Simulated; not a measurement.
Task: an atomisation energy of H₇NSi₂, SMILES [SiH3]N[SiH3], with the DFT code, driven from Python. Give the script and its output. Use (for the species named): r2SCAN, def2-TZVP basis, multiplicity 1.

```xyz
10

Si   -1.0185    0.7620   -0.9224
N    -0.1279    0.3269    0.4979
Si    1.0313   -0.9406    0.7217
H    -1.5621   -0.4735   -1.4793
H    -0.1718    1.4277   -1.9211
H    -2.0650    1.6770   -0.4656
H    -0.0753    1.0578    1.1895
H     0.4586   -2.1494    0.1361
H     1.2166   -1.0534    2.1686
H     2.3139   -0.6344    0.0746
```

Script `tae_h7nsi2.py`:
```python
"""Energy to split H7NSi2 into its atoms."""

from collections import Counter

import dft as az


def energy_of(molecule, charge=0, unpaired=0):
    calc = (
        molecule.calculation()
        .basis(gaussian="def2-TZVP")
        .functional("r2scan")
    )
    if charge:
        calc = calc.charge(charge)
    if unpaired:
        calc = calc.spin("collinear", total=unpaired)
    report = calc.run(threads=1).report
    if report["published_state_doubts"]:
        print("  doubts:", report["published_state_doubts"])
    return report["free_energy_ev"]

geometry = (
    az.Crystal.molecule()
    .atom("Si", (-1.01847, 0.76201, -0.92235))
    .atom("N", (-0.12786, 0.32686, 0.49793))
    .atom("Si", (1.03134, -0.94059, 0.72171))
    .atom("H", (-1.56208, -0.47348, -1.47935))
    .atom("H", (-0.17179, 1.42766, -1.92107))
    .atom("H", (-2.06498, 1.67698, -0.46556))
    .atom("H", (-0.07534, 1.05776, 1.18946))
    .atom("H", (0.45864, -2.14938, 0.13605))
    .atom("H", (1.2166, -1.05343, 2.16857))
    .atom("H", (2.31394, -0.63439, 0.07462))
)

# unpaired electrons of the ground-state atoms
unpaired = {"Si": 2, "N": 3, "H": 1}
counts = Counter(site.symbol for site in geometry.cartesian_sites)
atom_energy = {s: energy_of(az.Crystal.molecule().atom(s, (0, 0, 0)), 0, unpaired[s]) for s in counts}
whole = energy_of(geometry, 0, 0)
for s, e in atom_energy.items():
    print(f"{s:2s} x{counts[s]}  {e:14.5f} eV")
print(f"H7NSi2: {whole:.5f} eV")
split = sum(counts[s] * e for s, e in atom_energy.items()) - whole
print(f"atomisation energy (no zero-point term): {split:.3f} eV, {split / sum(counts.values()):.3f} eV an atom")
```

```console
$ python tae_h7nsi2.py
Si x2     -7873.37530 eV
N  x1     -1485.22506 eV
H  x7       -13.60370 eV
H7NSi2: -17358.93551 eV
atomisation energy (no zero-point term): 31.734 eV, 3.173 eV an atom
```

31.734 eV from the electronic energies, without the zero-point term.

Caveats:
- These settings explore the input space; basis and method may be short of convergence.
- The geometry is a force-field or estimated start, not a minimum of this method, and the basis set is short of its limit. All parts are taken at fixed geometry, without zero-point energy.
- Run time: 10 s on 1 thread of Arm Neoverse V2 (shared host), peak memory 0.24 GiB.
